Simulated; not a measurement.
**C2H7AlO (SMILES [CH3][Al]([CH3])[OH]): B3LYP/cc-pVDZ**

What is the electronic atomisation energy of C2H7AlO at B3LYP/cc-pVDZ? 

The results are computed with an electronic-structure code.

41 further runs of the same task are left out: 41 set aside as unsound or not needed.

**1. The molecule**

The species is C2H7AlO (11 atoms), meant as a singlet with charge 0. SMILES: `[CH3][Al]([CH3])[OH]`. Geometry: relaxed at PBE0-D4/def2-TZVP.

Bond lengths: C1–Al2 1.945 Å, Al2–C3 1.954 Å, Al2–O4 1.705 Å, C1–H5 1.095 Å, C1–H6 1.095 Å, C1–H7 1.092 Å, C3–H8 1.096 Å, C3–H9 1.094 Å, C3–H10 1.094 Å, O4–H11 0.955 Å. Some angles: C1–Al2–C3 124.1°, C1–Al2–O4 115.8°, C3–Al2–O4 120.1°, Al2–C1–H5 111.5°, Al2–C1–H6 111.0°, Al2–C1–H7 111.9°, Al2–C3–H8 110.5°, Al2–C3–H9 112.7°, Al2–C3–H10 111.9°, Al2–O4–H11 123.0°.

**2. The energy at B3LYP/cc-pVDZ**

File molecule.yaml:

```yaml
crystal:
  periodic: [false, false, false]
  atoms:
    - symbol: C
      position_ang: [-0.015900, 1.513700, -1.055700]
    - symbol: Al
      position_ang: [-0.229400, -0.242300, -0.246600]
    - symbol: C
      position_ang: [0.537500, -0.754200, 1.475800]
    - symbol: O
      position_ang: [-1.135900, -1.369900, -1.148400]
    - symbol: H
      position_ang: [1.037800, 1.807200, -1.105000]
    - symbol: H
      position_ang: [-0.523000, 2.283700, -0.464200]
    - symbol: H
      position_ang: [-0.425500, 1.548200, -2.067700]
    - symbol: H
      position_ang: [1.530400, -1.197100, 1.337200]
    - symbol: H
      position_ang: [-0.068800, -1.495100, 2.004500]
    - symbol: H
      position_ang: [0.667000, 0.108000, 2.136200]
    - symbol: H
      position_ang: [-1.308600, -2.259500, -0.845500]
basis:
  gaussian:
    orbitals: cc-pVDZ
hamiltonian:
  xc: {name: B3LYP}
accuracy: high
output: {orbitals: {seedname: orbitals}}
```

The run is started by

```bash
$ dft run molecule.yaml --threads 1 --pin off --max-ram 3480MiB --events-out events.jsonl --progress --plain --runs-dir runs
```

The log of the run:

```text
Warning: RAYON_NUM_THREADS=1 ignored (pool sized by the plan → 1); use --threads N
Functional definition: B3LYP
  name "B3LYP"
  parameter a0 = 0.2
  parameter ax = 0.72
  parameter ac = 0.81
  exchange = (1 - a0 - ax)*slater_x + ax*b88_x + a0*exact_x
  correlation = (1 - ac)*vwn_rpa_c + ac*lyp_c
2241 factors; integrals over basis functions are off by at most 3.9e-9 eV
mean field evaluation 1: about -10819.4894 eV, gradient 8.4e1 eV
mean field evaluation 2: about -10801.3317 eV, gradient 1.2e2 eV
mean field evaluation 4: about -10834.4895 eV, gradient 4.5e0 eV
mean field evaluation 8: about -10834.6813 eV, gradient 1.6e-1 eV
mean field evaluation 16: about -10834.6813 eV, gradient 1.6e-5 eV
mean field -10834.68133825 eV, -398.1671951698 hartree, gradient 4.0e-8 eV, S^2 0.000000; 0 other end points of the search recorded, 0 dependent functions left out
reference -10834.68138455 eV, -398.1671968714 hartree; 20, 20 occupied and 75, 75 virtual orbitals, 2241 factors
Total energy: -10834.68138455 eV, -398.1671968714 hartree
```

Run time: 8.1 s. Hardware: 1 thread of Arm Neoverse V2, shared host; peak memory 0.33 GiB.

**3. The Al atom, same level**

File job.yaml:

```yaml
crystal:
  periodic: [false, false, false]
  atoms:
    - symbol: Al
      position_ang: [0.000000, 0.000000, 0.000000]
basis:
  gaussian:
    orbitals: cc-pVDZ
accuracy: high
hamiltonian:
  xc: {name: B3LYP}
total_charge: 0
magnetization:
  spin_polarized: true
  initial_magnetization: 1
```

Run the same way, it converges to -242.38286 Eh (log not shown).

**4. The C atom at the same level**

File in.yaml:

```yaml
crystal:
  periodic: [false, false, false]
  atoms:
    - {symbol: C, position_ang: [0.000000, 0.000000, 0.000000]}
basis:
  gaussian:
    orbitals: cc-pVDZ
magnetization:
  spin_polarized: true
  initial_magnetization: 2
hamiltonian:
  xc: {name: B3LYP}
accuracy: high
```

Run the same way, it converges to -37.85197 Eh (log not shown).

**5. The H atom at the same level**

File in.yaml:

```yaml
crystal:
  periodic: [false, false, false]
  atoms:
    - symbol: H
      position_ang: [0.000000, 0.000000, 0.000000]
basis:
  gaussian:
    orbitals: cc-pVDZ
magnetization:
  spin_polarized: true
  initial_magnetization: 1
hamiltonian:
  xc: {name: B3LYP}
accuracy: high
```

Run the same way, it converges to -0.50126 Eh (log not shown).

**6. The O atom at the same level**

File in.yaml:

```yaml
crystal:
  periodic: [false, false, false]
  atoms:
    - {symbol: O, position_ang: [0.000000, 0.000000, 0.000000]}
basis:
  gaussian:
    orbitals: cc-pVDZ
magnetization:
  spin_polarized: true
  initial_magnetization: 2
hamiltonian:
  xc: {name: B3LYP}
accuracy: high
```

Run the same way, it converges to -75.06850 Eh (log not shown).

**7. Results**

At B3LYP/cc-pVDZ:

| quantity | value |
| --- | --- |
| molecule: total energy | -398.16720 Eh |
| molecule: HOMO energy | -7.25 eV |
| molecule: LUMO energy | -0.03 eV |
| molecule: HOMO–LUMO gap | 7.22 eV |
| Al atom: total energy | -242.38286 Eh |
| Al atom: ⟨S²⟩ | 0.754 |
| C atom: total energy | -37.85197 Eh |
| C atom: ⟨S²⟩ | 2.002 |
| H atom: total energy | -0.50126 Eh |
| H atom: ⟨S²⟩ | 0.750 |
| O atom: total energy | -75.06850 Eh |
| O atom: ⟨S²⟩ | 2.002 |
| electronic atomisation energy | 40.901 eV |

**Reading.** Taking the molecule apart into free atoms costs 40.90 eV (3946 kJ/mol), before zero-point energy and without spin-orbit coupling.
